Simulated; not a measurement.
# CsTi: one candidate of a structure search, part 3 of 3

Aim: relax a trial structure of CsTi and see where it ends.

DFT PBE, scalar-relativistic, plane waves, PAW.

### 6 Relaxation repeated from the relaxed cell

input.yaml

```yaml
crystal:
  lattice:
    - [5.6298578347, 0.0, 0.0]
    - [0.0, 5.6298578347, 0.0]
    - [0.0, 0.0, 23.8]
  atoms:
    - { symbol: Cs, position: [0.0, 0.0, 0.2941176471] }
    - { symbol: Ti, position: [0.5, 0.5, 0.2941176471], spin: 2.73 }
  periodic: [true, true, false]
basis:
  ecutwfc: 420
kpoints:
  mp_grid: { grid: [10, 10, 1] }
hamiltonian:
  xc: pbe
scf:
  occupations: { method: gaussian, width: 0.1 }
output:
  forces: true
  stress: true
  eigenvalues: true
  populations: true
  write_density: true
  write_potential: true
  elf: true
  volumetric_format: npy
magnetization:
  spin_polarized: true
relax:
  adjacent_minimum: "off"
  f_tol: 0.01
  max_steps: 80
  cell: { stress_2d_tol: 0.02 }
```

Command:

```bash
$ dft run input.yaml --threads 1 --pin off --max-ram 2048MiB --backend cpu --events-out ev --progress --plain --runs-dir out
```

Standard output (excerpt; [...] marks lines left out):

```text
Warning: where an SCF of this run starts from atoms to list the orders of its open shells, Ti (site 1, from 0) starts with 2.00 μB on its 3d shell, in the place of the 2.73 μB that the deck gives it: its open shells can hold no more by Hund's first rule. To start from spheres of the given [...]
Warning: RAYON_NUM_THREADS=1 ignored (pool sized by the plan → 1); use --threads N
[...]
Pseudopotentials: kind: paw
Pseudopotential: Cs, paw, valence charge 9, recommended cutoff 420 eV (normal), Cs.paw
Pseudopotential: Ti, paw, valence charge 12, recommended cutoff 420 eV (normal), Ti.paw
Functional definition: PBE
[...]
Crystal: 2 atoms, lattice volume = 754.348 Å³
[...]
WARN: The output density's exchange-correlation potential varies sharply where the density is thin. Do not read a vacuum level from v_tot or v_xc, or from such a field of the output density. On a cell that repeats whose density bears no net charge and no dipole along the vacuum's axis use [...]
  k-point 0 ↑: bands = ["-60.1023", "-36.4572", "-36.4572", "-36.3940", "-25.9918", "-12.8687", "-12.7850", "-12.7850", "-4.9212", "-3.2166", "-2.7514", "-2.7514", "-2.3340", "-2.0670", "-1.9862", "-0.6814"]
[...]
--- Relaxed structure (1 steps of the walk, 1 accepted, 1 SCFs on fresh bases) ---
  F+E_penalty+E_count = -8166.24630821 eV   max|allowed force component| = 4.733e-29 eV/Å   (the final SCF, on the basis selected at the relaxed cell)
  cell:  # Å, volume = 754.3481 Å³
    - [5.6298578347, 0.0, 0.0]
    - [0.0, 5.6298578347, 0.0]
    - [0.0, 0.0, 23.8]
  atoms:
    - { symbol: Cs, position: [0.0, 0.0, 0.29411764710000005] }
    - { symbol: Ti, position: [0.5, 0.5, 0.29411764710000005] }
--- Löwdin populations: 2 sites ---
  site symbol       q [e]    m [muB]
     0     Cs      8.5408     0.0665
     1     Ti     12.2420     2.7798
  spilling = 0.010342 (of n_electrons = 21.000000)
```

It took 1.8 min on 1 thread of Arm Neoverse V1, shared host; peak memory 1.1 GiB.

Relaxation path:

| step | energy from step 1 (eV/cell) | largest force component (eV/Å) | area (Å²) |
| --- | --- | --- | --- |
| 1 | 0.0000 | 0.0000 | 31.695 |
| 2 | 0.0000 | 0.0000 | 31.695 |

Step 1 is the start. The plane-wave basis is chosen anew at step 2, where the geometry repeats and the energy can jump.

|  | before | after |
| --- | --- | --- |
| a (Å) | 5.630 | 5.630 |
| b (Å) | 5.630 | 5.630 |
| γ (°) | 90.0 | 90.0 |
| area (Å²/atom) | 15.85 | 15.85 |
| thickness between outermost nuclei (Å) | 0.00 | 0.00 |
| shortest distance (Å) | 3.981 | 3.981 |
| layer group | p4/mmm (No. 61) | p4/mmm (No. 61) |

Per atom:

| atom | moment in the atom's sphere (μB) | Löwdin electrons |
| --- | --- | --- |
| Cs1 | 0.05 | 8.54 |
| Ti2 | 2.48 | 12.24 |

The Löwdin counts miss 0.22 of the 21 electrons, which the atomic orbitals do not span, so they are no charges.

Density in a lattice plane of the grid's cell (edges 5.63 and 5.63 Å, at 0.294 of the third edge), which holds Cs and Ti.

Ten even steps from ' ' (-0.06 e/Å³) to '@' (10.17 e/Å³):
```
    ....                                  ....  
......                                      ....
..                                              
                                                
                                                
                                                
                                                
                    ..--==--..                  
                  ..==##%%##==..                
                  ::++%%@@%%++::                
                  ..==##%%##==..                
                    ..--==--..                  
                                                
                                                
                                                
                                                
..                                              
......                                      ....
    ....                                  ....  
      ..                                  ..    
```
Columns run along the first of these edges and rows up along the second, over one cell in 24 and 20 even steps from the bottom left corner. Atoms in the plane (fractional): Cs at (0.00, 0.00), Ti at (0.50, 0.50).

ELF in the same plane.

Ten even steps from '0' (0.02) to '9' (0.88):
```
026999520012321002599962
679998410124442101489997
999985200245654200258999
998742001245554210024789
664310001122322110001346
111000100001210000100011
000011100013431000111000
011233100135653100133211
123454212454245421245432
224565323662026632356542
123454212454245421245432
011233100135653100133211
000011100013431000111000
111000100001210000100011
664310001122322110001346
998742001245554210024789
999985200245654200258999
679998410124442101489997
026999520012321002599962
004899620012221002699840
```
Columns run along the first of these edges and rows up along the second, over one cell in 24 and 20 even steps from the bottom left corner. Atoms in the plane (fractional): Cs at (0.00, 0.00), Ti at (0.50, 0.50).

Both are smooth fields of the valence electrons: close to the nuclei they are not physical.

Spin density (up less down) in a lattice plane of the grid's cell (edges 5.63 and 5.63 Å, at 0.294 of the third edge), which holds Cs and Ti.

Values in e/Å³, 12 rows by 12 columns:
```
0.00 0.00 0.00 0.00 0.00 0.01 0.01 0.01 0.00 0.00 0.00 0.00
0.00 0.00 0.00 0.00 0.00 0.01 0.02 0.01 0.00 0.00 0.00 0.00
0.00 0.00 0.00 0.00 0.00 0.02 0.04 0.02 0.00 0.00 0.00 0.00
0.01 0.00 0.00 0.00 0.00 0.04 0.17 0.04 0.00 0.00 0.00 0.00
0.01 0.01 0.01 0.02 0.04 0.03 0.81 0.03 0.04 0.02 0.01 0.01
0.01 0.01 0.02 0.04 0.17 0.81 1.72 0.81 0.17 0.04 0.02 0.01
0.01 0.01 0.01 0.02 0.04 0.03 0.81 0.03 0.04 0.02 0.01 0.01
0.01 0.00 0.00 0.00 0.00 0.04 0.17 0.04 0.00 0.00 0.00 0.00
0.00 0.00 0.00 0.00 0.00 0.02 0.04 0.02 0.00 0.00 0.00 0.00
0.00 0.00 0.00 0.00 0.00 0.01 0.02 0.01 0.00 0.00 0.00 0.00
0.00 0.00 0.00 0.00 0.00 0.01 0.01 0.01 0.00 0.00 0.00 0.00
0.00 0.00 0.00 0.00 0.01 0.01 0.01 0.01 0.01 0.00 0.00 0.00
```
Columns run along the first of these edges and rows up along the second, over one cell in 12 and 12 even steps from the bottom left corner. Atoms in the plane (fractional): Cs at (0.00, 0.00), Ti at (0.50, 0.50).

The highest ELF values outside the cores: 0.76 outside the outer layer, 1.9 Å from Ti.

### 7 Results

What follows sums up all 3 parts. Changes of volume or cell count from the first structure of part 1.

| quantity | value |
| --- | --- |
| symmetry at the end (tolerance 0.05 Å) | layer group p4/mmm (No. 61) |
| relaxed cell | a = 5.630 Å, b = 5.630 Å, γ = 90.0° |
| area | 15.85 Å²/atom |
| thickness between outermost nuclei | 0.00 Å |
| energy over the elements | +2.09 eV/atom |
| gap on the mesh | none (metal) |
| total moment | 3.00 μB/cell |

The layer group p4/mmm (No. 61) is kept, and the area per atom grows by 15.7 % from the first guess. With a positive formation energy it can't be a ground state. No finished test with a distortion of lower symmetry is shown, so the end may be a saddle point. Other magnetic orders were not searched.
